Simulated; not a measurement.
# Be started in the widest void in zincblende BN, 65 atoms, charge +2, part 2 of 2

unnamed code, PAW.

### Step 5. Single point with HSE06

in.yaml reads:

```yaml
crystal:
  lattice:
    - [7.211591, 0.000000, 0.000000]
    - [0.000000, 7.211591, 0.000000]
    - [0.000000, 0.000000, 7.211591]
  atoms:
    - { symbol: B, position: [0.999890, 0.999635, 0.998673] }
    - { symbol: B, position: [0.000702, 0.000448, 0.499880] }
    - { symbol: B, position: [0.997072, 0.499609, 0.996706] }
    - { symbol: B, position: [0.998327, 0.501751, 0.502059] }
    - { symbol: B, position: [0.499863, 0.996818, 0.996706] }
    - { symbol: B, position: [0.502006, 0.998073, 0.502059] }
    - { symbol: B, position: [0.502263, 0.502008, 0.995815] }
    - { symbol: B, position: [0.508996, 0.508741, 0.528741] }
    - { symbol: B, position: [0.246293, 0.246039, 0.996537] }
    - { symbol: B, position: [0.249268, 0.249013, 0.500752] }
    - { symbol: B, position: [0.249880, 0.752248, 0.997679] }
    - { symbol: B, position: [0.246683, 0.753192, 0.503609] }
    - { symbol: B, position: [0.752503, 0.249625, 0.997679] }
    - { symbol: B, position: [0.753447, 0.246429, 0.503609] }
    - { symbol: B, position: [0.750828, 0.750574, 0.999504] }
    - { symbol: B, position: [0.752857, 0.752603, 0.500452] }
    - { symbol: B, position: [0.247943, 0.997734, 0.248063] }
    - { symbol: B, position: [0.250182, 0.000384, 0.749448] }
    - { symbol: B, position: [0.221998, 0.507111, 0.241284] }
    - { symbol: B, position: [0.248237, 0.501726, 0.752043] }
    - { symbol: B, position: [0.753398, 0.996955, 0.250075] }
    - { symbol: B, position: [0.751378, 0.999872, 0.750187] }
    - { symbol: B, position: [0.754573, 0.502136, 0.248114] }
    - { symbol: B, position: [0.753664, 0.499835, 0.753342] }
    - { symbol: B, position: [0.997988, 0.247688, 0.248063] }
    - { symbol: B, position: [0.000638, 0.249928, 0.749448] }
    - { symbol: B, position: [0.997210, 0.753143, 0.250075] }
    - { symbol: B, position: [0.000126, 0.751124, 0.750187] }
    - { symbol: B, position: [0.507365, 0.221744, 0.241285] }
    - { symbol: B, position: [0.501980, 0.247982, 0.752043] }
    - { symbol: B, position: [0.502390, 0.754319, 0.248114] }
    - { symbol: B, position: [0.500089, 0.753409, 0.753341] }
    - { symbol: N, position: [0.124849, 0.124595, 0.124792] }
    - { symbol: N, position: [0.126827, 0.126573, 0.623983] }
    - { symbol: N, position: [0.119331, 0.629768, 0.120764] }
    - { symbol: N, position: [0.125137, 0.625558, 0.625756] }
    - { symbol: N, position: [0.630022, 0.119077, 0.120764] }
    - { symbol: N, position: [0.625813, 0.124883, 0.625756] }
    - { symbol: N, position: [0.625153, 0.624899, 0.125770] }
    - { symbol: N, position: [0.630454, 0.630200, 0.631886] }
    - { symbol: N, position: [0.373614, 0.373359, 0.119914] }
    - { symbol: N, position: [0.377140, 0.376885, 0.627739] }
    - { symbol: N, position: [0.375244, 0.875031, 0.124580] }
    - { symbol: N, position: [0.375784, 0.875569, 0.625700] }
    - { symbol: N, position: [0.875285, 0.374989, 0.124580] }
    - { symbol: N, position: [0.875823, 0.375530, 0.625700] }
    - { symbol: N, position: [0.875510, 0.875256, 0.124922] }
    - { symbol: N, position: [0.876631, 0.876377, 0.625222] }
    - { symbol: N, position: [0.376651, 0.122868, 0.373753] }
    - { symbol: N, position: [0.375672, 0.124834, 0.874952] }
    - { symbol: N, position: [0.374422, 0.630530, 0.377006] }
    - { symbol: N, position: [0.375255, 0.625978, 0.875581] }
    - { symbol: N, position: [0.875710, 0.124963, 0.375149] }
    - { symbol: N, position: [0.876475, 0.125431, 0.874255] }
    - { symbol: N, position: [0.875461, 0.626067, 0.375691] }
    - { symbol: N, position: [0.875584, 0.625702, 0.875401] }
    - { symbol: N, position: [0.123123, 0.376397, 0.373752] }
    - { symbol: N, position: [0.125088, 0.375417, 0.874952] }
    - { symbol: N, position: [0.125218, 0.875456, 0.375149] }
    - { symbol: N, position: [0.125685, 0.876220, 0.874255] }
    - { symbol: N, position: [0.630784, 0.374168, 0.377005] }
    - { symbol: N, position: [0.626232, 0.375001, 0.875581] }
    - { symbol: N, position: [0.626322, 0.875207, 0.375692] }
    - { symbol: N, position: [0.625956, 0.875330, 0.875401] }
    - { symbol: Be, position: [0.429195, 0.428942, 0.321869] }
  symmetry: { detect: false }
kpoints:
  mp_grid: { grid: [1, 1, 1], shift: [0.25, 0.25, 0.25] }
hamiltonian:
  xc: hse06
total_charge: 2
scf:
  occupations: { method: fermi_dirac, width: 0.01 }
output:
  forces: true
  eigenvalues: true
  populations: true
  charged_corrections: { epsilon: 7.1 }
  eigenstates: { kpoints: [[0.25, 0.25, 0.25]], e_range: [-6.0, 6.0], localisation: true }
```

Command:

```bash
$ dft run in.yaml --threads 8 --pin off --max-ram 118750MiB --runs-dir r --events-out ev --progress --plain --backend cuda --devices 0, --max-vram 170GiB
```

Standard output:

```text
Pseudopotentials: kind: paw
Functional definition: HSE06
  parameter a = 0.25
  parameter omega = 0.11/bohr
  exchange = pbe_x - a*pbe_x_sr(omega) + a*exact_x_sr(omega)
  correlation = pbe_c
Crystal: 65 atoms, lattice volume = 375.054 Å³
Basis set: ecut = 420 eV, 7249 PW (Γ), exchange–correlation on 100×100×100 points (8 copies of the dense FFT grid, shifted against one another)
Bands: 193, of which v1, the nominal top of the filled ones, is band 128 counted from 1 (127 counted from 0)
Symmetry: 1 space group operations
k-points: 1
Non-local potential: B, projectors of the file, l = 0: 2, l = 1: 2, l = 2: 1
Non-local potential: N, projectors of the file, l = 0: 2, l = 1: 2, l = 2: 1
Non-local potential: Be, projectors of the file, l = 0: 2, l = 1: 2, l = 2: 1
PAW form: soft (Blöchl's): semilocal exchange-correlation on the pseudo side does not see the compensation charge
PAW frozen core: B, regenerated for the run's functional, and the local potential with it (the file was generated under x = pbe(κ = 0.804, μ = 0.2195149727645171), c = pbe(β = 0.06672455060314922))
PAW frozen core: N, regenerated for the run's functional, and the local potential with it (the file was generated under x = pbe(κ = 0.804, μ = 0.2195149727645171), c = pbe(β = 0.06672455060314922))
PAW frozen core: Be, regenerated for the run's functional, and the local potential with it (the file was generated under x = pbe(κ = 0.804, μ = 0.2195149727645171), c = pbe(β = 0.06672455060314922))
PAW one-centre angular grid: B, 110 points (default); XC on 64 Gauss nodes
PAW one-centre angular grid: N, 110 points (default); XC on 64 Gauss nodes
PAW one-centre angular grid: Be, 110 points (default); XC on 64 Gauss nodes
Initial density: superposition of atomic densities (neutral atoms scaled as one to the charged cell's electrons: chi_scale 0, normalization atom), corrected by the library's trained network
Initial wavefunctions: pseudopotential atomic-orbital guess
Functional: x = pbe(κ = 0.804, μ = 0.2195149727645171), c = pbe(β = 0.06672455060314922), warm-up for x = pbe(κ = 0.804, μ = 0.2195149727645171) + 0.25 (exact − pbe) at short range (hse, ω = 0.20786987370883472 Å⁻¹), c = pbe(β = 0.06672455060314922); HSE06 as pw.x's `hse` composes it (authors' and Libxc's form: `xc: wpbeh`)
SCF iter   1: F=—  HF=-17465.822455 eV  |F-HF|=—  |Δ(HF+E_count)|=         —  Δρ=1.01e-2  dr2=5.60e-1  ethr=1.77e-3  ⟨swp⟩=10.0  Hψ=1064  notcnv=0
preconditioner: auto → none  [insulator: Δε(μ)=5.433 eV  Ē_g=17.703 eV  σ=0.010 eV  W_gap=1.00  n_scr=92 (ndim 8)  ℏωp=30.7 eV  f_vac=0.000  D(μ)=0.00/eV (n_scr^D=0)]
iter 2 solved again at ethr=9.19e-6 eV; its pass at ethr=2.19e-4 eV (dr2=2.35e-2 eV) is discarded
SCF iter   2: F=—  HF=-17465.681609 eV  |F-HF|=—  |Δ(HF+E_count)|=   1.41e-1  Δρ=2.89e-3  dr2=2.37e-2  ethr=9.19e-6  ⟨swp⟩=3.0  Hψ=921  notcnv=0
SCF iter   3: F=-17465.680178 eV  HF=-17465.680033 eV  |F-HF|=1.46e-4  |Δ(HF+E_count)|=   1.58e-3  Δρ=1.20e-3  dr2=2.23e-3  ethr=9.19e-6  ⟨swp⟩=7.0  Hψ=520  notcnv=0
SCF 1 stopped early in 3 iterations: F = -17465.680178 eV  dr2 = 2.23e-3
Initial density: handed on by an earlier stage of this run
Initial wavefunctions: those handed on with the density
Functional: x = pbe(κ = 0.804, μ = 0.2195149727645171) + 0.25 (exact − pbe) at short range (hse, ω = 0.20786987370883472 Å⁻¹), c = pbe(β = 0.06672455060314922); HSE06 as pw.x's `hse` composes it (authors' and Libxc's form: `xc: wpbeh`)
Exchange kernel: α = 0.2500, screened, ω = 0.2079 Å⁻¹, Wigner–Seitz truncation, v(0) = 710.6192 eV·Å³, q-mesh 1×1×1, nearest image of the exchange supercell L = 7.21 Å, pair-density grid 36×36×36, without the augmentation charges, whose exchange is taken in its separable form (sized by the pseudopotential files, 50×50×50 at the most)
Frozen-core exchange: fock
SCF iter   1: F=—  HF=-17471.586197 eV  |F-HF|=—  |Δ(HF+E_count)|=         —  Δρ=9.40e-3  dr2=1.61e-1  ethr=8.70e-6  ⟨swp⟩=8.0  Hψ=943  notcnv=0
preconditioner: auto → none  [insulator: Δε(μ)=6.650 eV  Ē_g=20.088 eV  σ=0.010 eV  W_gap=1.00  n_scr=92 (ndim 8)  ℏωp=30.7 eV  f_vac=0.000  D(μ)=0.00/eV (n_scr^D=0)]
SCF iter   2: F=—  HF=-17471.522654 eV  |F-HF|=—  |Δ(HF+E_count)|=   6.35e-2  Δρ=4.16e-3  dr2=2.86e-2  ethr=8.70e-6  ⟨swp⟩=4.0  Hψ=603  notcnv=0
SCF iter   3: F=—  HF=-17471.584654 eV  |F-HF|=—  |Δ(HF+E_count)|=   6.20e-2  Δρ=1.25e-3  dr2=5.97e-3  ethr=8.70e-6  ⟨swp⟩=5.0  Hψ=592  notcnv=0
SCF iter   4: F=—  HF=-17471.583661 eV  |F-HF|=—  |Δ(HF+E_count)|=   9.93e-4  Δρ=6.60e-4  dr2=3.38e-3  ethr=2.28e-6  ⟨swp⟩=5.0  Hψ=622  notcnv=0
SCF iter   5: F=—  HF=-17471.582683 eV  |F-HF|=—  |Δ(HF+E_count)|=   9.78e-4  Δρ=1.12e-4  dr2=7.98e-5  ethr=1.26e-6  ⟨swp⟩=4.0  Hψ=532  notcnv=0
SCF iter   6: F=—  HF=-17471.583161 eV  |F-HF|=—  |Δ(HF+E_count)|=   4.78e-4  Δρ=1.03e-4  dr2=3.70e-5  ethr=1.42e-8  ⟨swp⟩=5.0  Hψ=537  notcnv=0
SCF iter   7: F=-17471.583147 eV  HF=-17471.583149 eV  |F-HF|=2.17e-6  |Δ(HF+E_count)|=   1.13e-5  Δρ=1.63e-5  dr2=3.23e-6  ethr=1.41e-8  ⟨swp⟩=3.0  Hψ=393  notcnv=0
SCF 2 stopped early in 7 iterations: F = -17471.583147 eV  dr2 = 3.23e-6
  Residual-converged pass: ⟨swp⟩=3.0  Hψ=449  notcnv=0  max |occ|·‖R‖ = 5.0e-6 eV (tolerance 6.7e-6 eV)  dr2=3.24e-6  dr2_onsite=3.21e-8  max |Δocc| = 0.0e0
hybrid outer 1: dexx = +7.238e-2 eV, tail = 5.32e-5 eV
SCF iter   1: F=—  HF=-17471.581830 eV  |F-HF|=—  |Δ(HF+E_count)|=         —  Δρ=3.55e-5  dr2=2.91e-6  ethr=1.04e-7  ⟨swp⟩=6.0  Hψ=547  notcnv=0
preconditioner: auto → none  [insulator: Δε(μ)=6.641 eV  Ē_g=20.086 eV  σ=0.010 eV  W_gap=1.00  n_scr=92 (ndim 8)  ℏωp=30.7 eV  f_vac=0.000  D(μ)=0.00/eV (n_scr^D=0)]
SCF iter   2: F=—  HF=-17471.581830 eV  |F-HF|=—  |Δ(HF+E_count)|=   4.88e-7  Δρ=8.83e-6  dr2=1.43e-7  ethr=9.89e-10  ⟨swp⟩=3.0  Hψ=406  notcnv=0
SCF iter   3: F=—  HF=-17471.581831 eV  |F-HF|=—  |Δ(HF+E_count)|=   7.24e-7  Δρ=3.36e-6  dr2=3.95e-8  ethr=2.65e-11  ⟨swp⟩=7.0  Hψ=664  notcnv=0
SCF iter   4: F=-17471.581831 eV  HF=-17471.581831 eV  |F-HF|=2.23e-9  |Δ(HF+E_count)|=   7.60e-9  Δρ=7.16e-7  dr2=3.16e-9  ethr=1.46e-11  ⟨swp⟩=3.0  Hψ=389  notcnv=0
SCF 3 converged in 4 iterations: F = -17471.581831 eV  dr2 = 3.16e-9
  Residual-converged pass: ⟨swp⟩=2.0  Hψ=321  notcnv=0  max |occ|·‖R‖ = 1.8e-6 eV (tolerance 2.5e-6 eV)  dr2=3.21e-9  dr2_onsite=6.77e-11  max |Δocc| = 0.0e0
[... from here the SCF cycle lines were not kept, up to the last twenty ...]
hybrid outer 2: dexx = +7.382e-7 eV, tail = 1.11e-8 eV, Δε = 9.31e-4 eV (about 1.40e-5 eV left of the loop's levels), ΔF = 2.27e-3 eV/Å (tail 2.62e-4)
NSCF: frozen V_eff on 1 k-points
hybrid SCF converged: 2 outer / 11 inner (+3 warm-up), last move |dexx| = 7.38e-7 eV, tail = 1.11e-8 eV
Stability not checked: this state was not tested for a lower state beside it, because the functional holds exact exchange (a hybrid, or Hartree-Fock), whose exchange loop this test does not read (fock_operator; see scf.lower_state_search)
Free energy (F): -17471.581831 eV
Harris-Foulkes:  -17471.581831 eV  (|F-HF|=2.23e-9)
Internal energy: -17471.581831 eV  (E = F + TS)
E sigma→0 (E₀):  -17471.581831 eV
Fermi energy:    13.479041 eV
--- Per-component energies (eV) ---
  E_band       = 491.476839
  E_kinetic    = 5951.938155
  E_local      = -5515.916713  (includes V_loc(G=0)·N_el)
  E_nonlocal   = 1781.695232
  E_hartree    = 1560.412198
  E_xc         = -2427.098599
  E_vxc        = -2985.158244  (∫ρ·V_xc dr)
  E_exx        = -626.461851  (= α·E_x^exact, valence–valence)
  E_paw        = -6613.609887  (= ΣΔE_a)
  E_vpaw       = -608.987170  (= ΣTr[D̂ρ^β])
  E_aug_tail   = 0.003277  (compensation charges beyond the density's cutoff)
  E_ewald      = -11581.424574
  E_core_change = -1.119069  (= ΣΔE_core)
  E_smearing   = -0.000000  (= −TS)
  E_closure    = 0.000001  (closes the sum)
  E_deformation_potential = 42.618008  (in the stress; not in F)
  Σ components = -17471.581831   (vs F -17471.581831, Δ=-3.64e-12)
--- Forces (eV/Å), atoms counted from 1 ---
  atom   1  B      0.00751925     0.00766368     0.00285392
  atom   2  B      0.00184693     0.00174536     0.00703069
  atom   3  B     -0.00428522     0.02641620    -0.00248512
  atom   4  B     -0.00728140     0.00406676     0.00907381
  atom   5  B      0.02656790    -0.00429505    -0.00249000
  atom   6  B      0.00395825    -0.00737229     0.00918287
  atom   7  B      0.01410160     0.01423456    -0.02155538
  atom   8  B      0.02599047     0.02599780     0.02306378
  atom   9  B     -0.01457245    -0.01465090    -0.01949443
  atom  10  B     -0.03744806    -0.03732980     0.04749535
  atom  11  B      0.00440429     0.01473098    -0.00496793
  atom  12  B     -0.01286048     0.02357256     0.02316170
  atom  13  B      0.01453257     0.00453447    -0.00494509
  atom  14  B      0.02338094    -0.01289528     0.02311477
  atom  15  B      0.01102366     0.01106307    -0.00242332
  atom  16  B      0.01258450     0.01249030     0.00798954
  atom  17  B      0.00194013    -0.00515316     0.00868203
  atom  18  B      0.01052055     0.00183321     0.00878653
  atom  19  B     -0.03874128     0.02851396    -0.02928081
  atom  20  B      0.00149961     0.00392724     0.01368172
  atom  21  B      0.01120818    -0.00302300    -0.00458653
  atom  22  B      0.00925691     0.00548940     0.00479292
  atom  23  B      0.02465103     0.01007110    -0.00088046
  atom  24  B      0.01210186     0.02575449     0.01133827
  atom  25  B     -0.00509301     0.00206291     0.00865186
  atom  26  B      0.00191422     0.01045964     0.00877743
  atom  27  B     -0.00320215     0.01144497    -0.00458127
  atom  28  B      0.00551460     0.00917340     0.00474278
  atom  29  B      0.02863774    -0.03874179    -0.02940604
  atom  30  B      0.00410938     0.00167357     0.01367895
  atom  31  B      0.01019983     0.02465707    -0.00073906
  atom  32  B      0.02577043     0.01237814     0.01155330
  atom  33  N      0.00024039     0.00006483    -0.01061676
  atom  34  N      0.00811293     0.00811205    -0.01881066
  atom  35  N      0.03735977    -0.08269105     0.07197326
  atom  36  N     -0.00118124     0.00240588    -0.00969109
  atom  37  N     -0.08262050     0.03724336     0.07210093
  atom  38  N      0.00228741    -0.00116734    -0.00968212
  atom  39  N     -0.01428664    -0.01434111     0.00276384
  atom  40  N     -0.08659648    -0.08673585    -0.04607670
  atom  41  N      0.04802201     0.04819618     0.22459704
  atom  42  N      0.02983468     0.02994606    -0.05041023
  atom  43  N     -0.00017101    -0.00347647    -0.00667273
  atom  44  N     -0.01517149    -0.00589371    -0.00782704
  atom  45  N     -0.00341611     0.00000476    -0.00668583
  atom  46  N     -0.00581705    -0.01522515    -0.00782414
  atom  47  N     -0.00974383    -0.00994041     0.01402464
  atom  48  N     -0.00872225    -0.00881293    -0.01387255
  atom  49  N      0.03923995     0.04405040    -0.03936013
  atom  50  N     -0.01433152    -0.00142712    -0.00145143
  atom  51  N      0.04482618    -0.21242907    -0.04182684
  atom  52  N      0.00212076    -0.00350960    -0.00456794
  atom  53  N     -0.00357779    -0.00487904    -0.00373716
  atom  54  N     -0.00907265    -0.00162365    -0.00180812
  atom  55  N     -0.00554895    -0.00332720    -0.01694088
  atom  56  N     -0.00902017    -0.03176277    -0.00237240
  atom  57  N      0.04389269     0.03906341    -0.03915184
  atom  58  N     -0.00132990    -0.01400825    -0.00148073
  atom  59  N     -0.00508817    -0.00372039    -0.00374704
  atom  60  N     -0.00146425    -0.00894608    -0.00177622
  atom  61  N     -0.21247421     0.04475054    -0.04159882
  atom  62  N     -0.00329498     0.00196804    -0.00456991
  atom  63  N     -0.00347997    -0.00563988    -0.01723569
  atom  64  N     -0.03174319    -0.00910661    -0.00245834
  atom  65  Be     0.10247871     0.10231583    -0.09303118
  max |Σ_I F_I| component: 4.88e-5 eV/Å
--- Charged-cell corrections in eV (Makov–Payne, q = +2.000 e, ε = 7.100) ---
  F (periodic)     = -17471.581831  (uncorrected; the corrections below are reported, never added to it)
  E_corr1          = +1.595869  (monopole, q²α_M/2εL)
  F Makov-Payne    = -17469.985962  (F + E_corr1; no measured alignment; for a localised charge, not one spread in a band: unchecked)
--- Band table (eV) ---
  k-point 0: bands = ["-11.2758", "-10.2939", "-10.1781", "-10.0872", "-9.2624", "-9.1366", "-9.0845", "-8.4508", "-8.2393", "-8.2169", "-8.1297", "-7.6031", "-7.5348", "-7.4084", "-7.4022", "-7.3650", "-7.2042", "-7.0032", "-6.8563", "-6.8514", "-6.4240", "-6.2926", "-6.2276", "-6.0160", "-6.0133", "-5.9725", "-5.6926", "-5.6891", "-5.5801", "-5.5602", "-5.5499", "-5.5091", "-0.6122", "-0.5609", "-0.5415", "0.2510", "0.4474", "0.5806", "0.8100", "0.9397", "0.9643", "1.2118", "1.2590", "1.3057", "1.3515", "1.4210", "1.4801", "1.5128", "1.5701", "1.5774", "1.5947", "1.6112", "1.6575", "1.6757", "2.9286", "3.1798", "3.2460", "3.3288", "3.3696", "3.4185", "3.4218", "3.4407", "3.4965", "3.5237", "3.6182", "3.6256", "3.9560", "3.9963", "4.0143", "4.2226", "4.3640", "4.3942", "4.8020", "5.1546", "5.1954", "5.2051", "5.2718", "5.3163", "5.3598", "5.3893", "5.4115", "5.4510", "5.4571", "5.4736", "5.5972", "5.6403", "5.6632", "5.9089", "5.9368", "5.9687", "6.2467", "6.3334", "6.3616", "6.5391", "6.5985", "6.6484", "6.8924", "7.0036", "7.0988", "7.1950", "7.2210", "7.2844", "7.3188", "7.3665", "7.3838", "7.4246", "7.4323", "7.4981", "7.5045", "7.5564", "7.5675", "7.8092", "7.8425", "7.8662", "8.3428", "8.3932", "8.4729", "8.5225", "8.6741", "8.7162", "9.0850", "9.0999", "9.1137", "9.2703", "9.2727", "9.3355", "10.1453", "10.1572", "16.7982", "17.3357", "17.3786", "18.3346", "18.5303", "18.7478", "19.3559", "19.4794", "19.7295", "19.9688", "19.9808", "20.2706", "20.3187", "20.6068", "20.6201", "20.6740", "20.6774", "20.7697", "21.0895", "21.1161", "21.2194", "21.4048", "21.4650", "21.4689", "21.6366", "21.7549", "21.8453", "21.8524", "21.9023", "21.9381", "21.9803", "22.1308", "22.1781", "22.4465", "22.6124", "22.6849", "22.8290", "22.9021", "23.0553", "23.1336", "23.1522", "23.2282", "23.2805", "23.3729", "23.3889", "23.4261", "23.5492", "23.5699", "23.6377", "23.6533", "23.8166", "23.8405", "23.8622", "23.9594", "23.9773", "23.9797", "24.0173", "24.1245", "24.1764", "24.1950", "24.2944", "24.3068", "24.4005", "24.4188", "24.4890"]
--- Löwdin populations: 65 sites ---
  site symbol       q [e]
     0      B      2.6376
     1      B      2.6376
     2      B      2.6364
     3      B      2.6402
     4      B      2.6364
     5      B      2.6402
     6      B      2.6566
     7      B      2.7372
     8      B      2.6348
     9      B      2.6938
    10      B      2.6362
    11      B      2.6356
    12      B      2.6362
    13      B      2.6356
    14      B      2.6338
    15      B      2.6356
    16      B      2.6406
    17      B      2.6380
    18      B      2.7360
    19      B      2.6406
    20      B      2.6368
    21      B      2.6373
    22      B      2.6576
    23      B      2.6366
    24      B      2.6406
    25      B      2.6380
    26      B      2.6368
    27      B      2.6373
    28      B      2.7360
    29      B      2.6406
    30      B      2.6576
    31      B      2.6366
    32      N      5.2906
    33      N      5.2856
    34      N      5.2822
    35      N      5.2904
    36      N      5.2822
    37      N      5.2904
    38      N      5.3071
    39      N      5.2811
    40      N      5.4566
    41      N      5.3005
    42      N      5.2916
    43      N      5.2901
    44      N      5.2916
    45      N      5.2901
    46      N      5.2863
    47      N      5.2886
    48      N      5.2994
    49      N      5.2901
    50      N      5.4620
    51      N      5.2916
    52      N      5.2898
    53      N      5.2888
    54      N      5.2912
    55      N      5.2857
    56      N      5.2994
    57      N      5.2901
    58      N      5.2898
    59      N      5.2888
    60      N      5.4620
    61      N      5.2916
    62      N      5.2912
    63      N      5.2857
    64     Be      0.2647
  spilling = 0.004385 (of n_electrons = 256.000000)
```

Run time: 4.9 s. Hardware: 1 × NVIDIA GB200 with 8 threads of Arm Neoverse-V2, shared host; peak host memory 2.2 GiB.

At the single k point (¼, ¼, ¼) the filled levels end at 10.157 eV and the empty ones begin at 16.798 eV, a spacing of 6.64 eV.

Frontier states and how far they spread:

```
level (eV)  spin  filling  atoms sharing it  main element  its share  largest atom
     -0.01  both     2.00              48.0             N       0.77             –
      0.00  both     2.00              48.3             N       0.77             –
      6.64  both     0.00              15.8             B       0.43   Be65 (0.22)
      7.18  both     0.00              44.3             B       0.61             –
      7.22  both     0.00              46.4             B       0.61             –
```

### Step 6. What came out

The summary covers parts 1 to 2.

```
                   level         time  top filled to lowest empty (eV)
      PBEsol, relaxation    4 s (GPU)                             5.67
                   HSE06  5.8 s (GPU)                             7.28
HSE06, at the band's top  4.9 s (GPU)                             6.64
```

```
                   quantity                             value
                 relaxation  7 recorded steps, 3.91 eV gained
              largest shift                      0.17 Å (B29)
barrier forwards, backwards                     0.63, 1.84 eV
                       jump                      Be by 1.56 Å
            band iterations                                 6
    top less start by HSE06                           0.60 eV
```

**Reading.** Relaxation gains 3.91 eV, with shifts up to 0.17 Å (B29). The PBEsol barrier is 0.63 eV forwards and 1.84 eV back, about 24 times kT at 300 K, without charge corrections. The cell's size and k points aren't converged for it. The program's check left the order of the top open. On the same two geometries HSE06 gives 0.60 eV. At the same k points, PBEsol gives a spacing 1.60 eV smaller than the 7.28 eV of HSE06. In a defect cell this spacing can involve defect levels, so it need not be the gap.
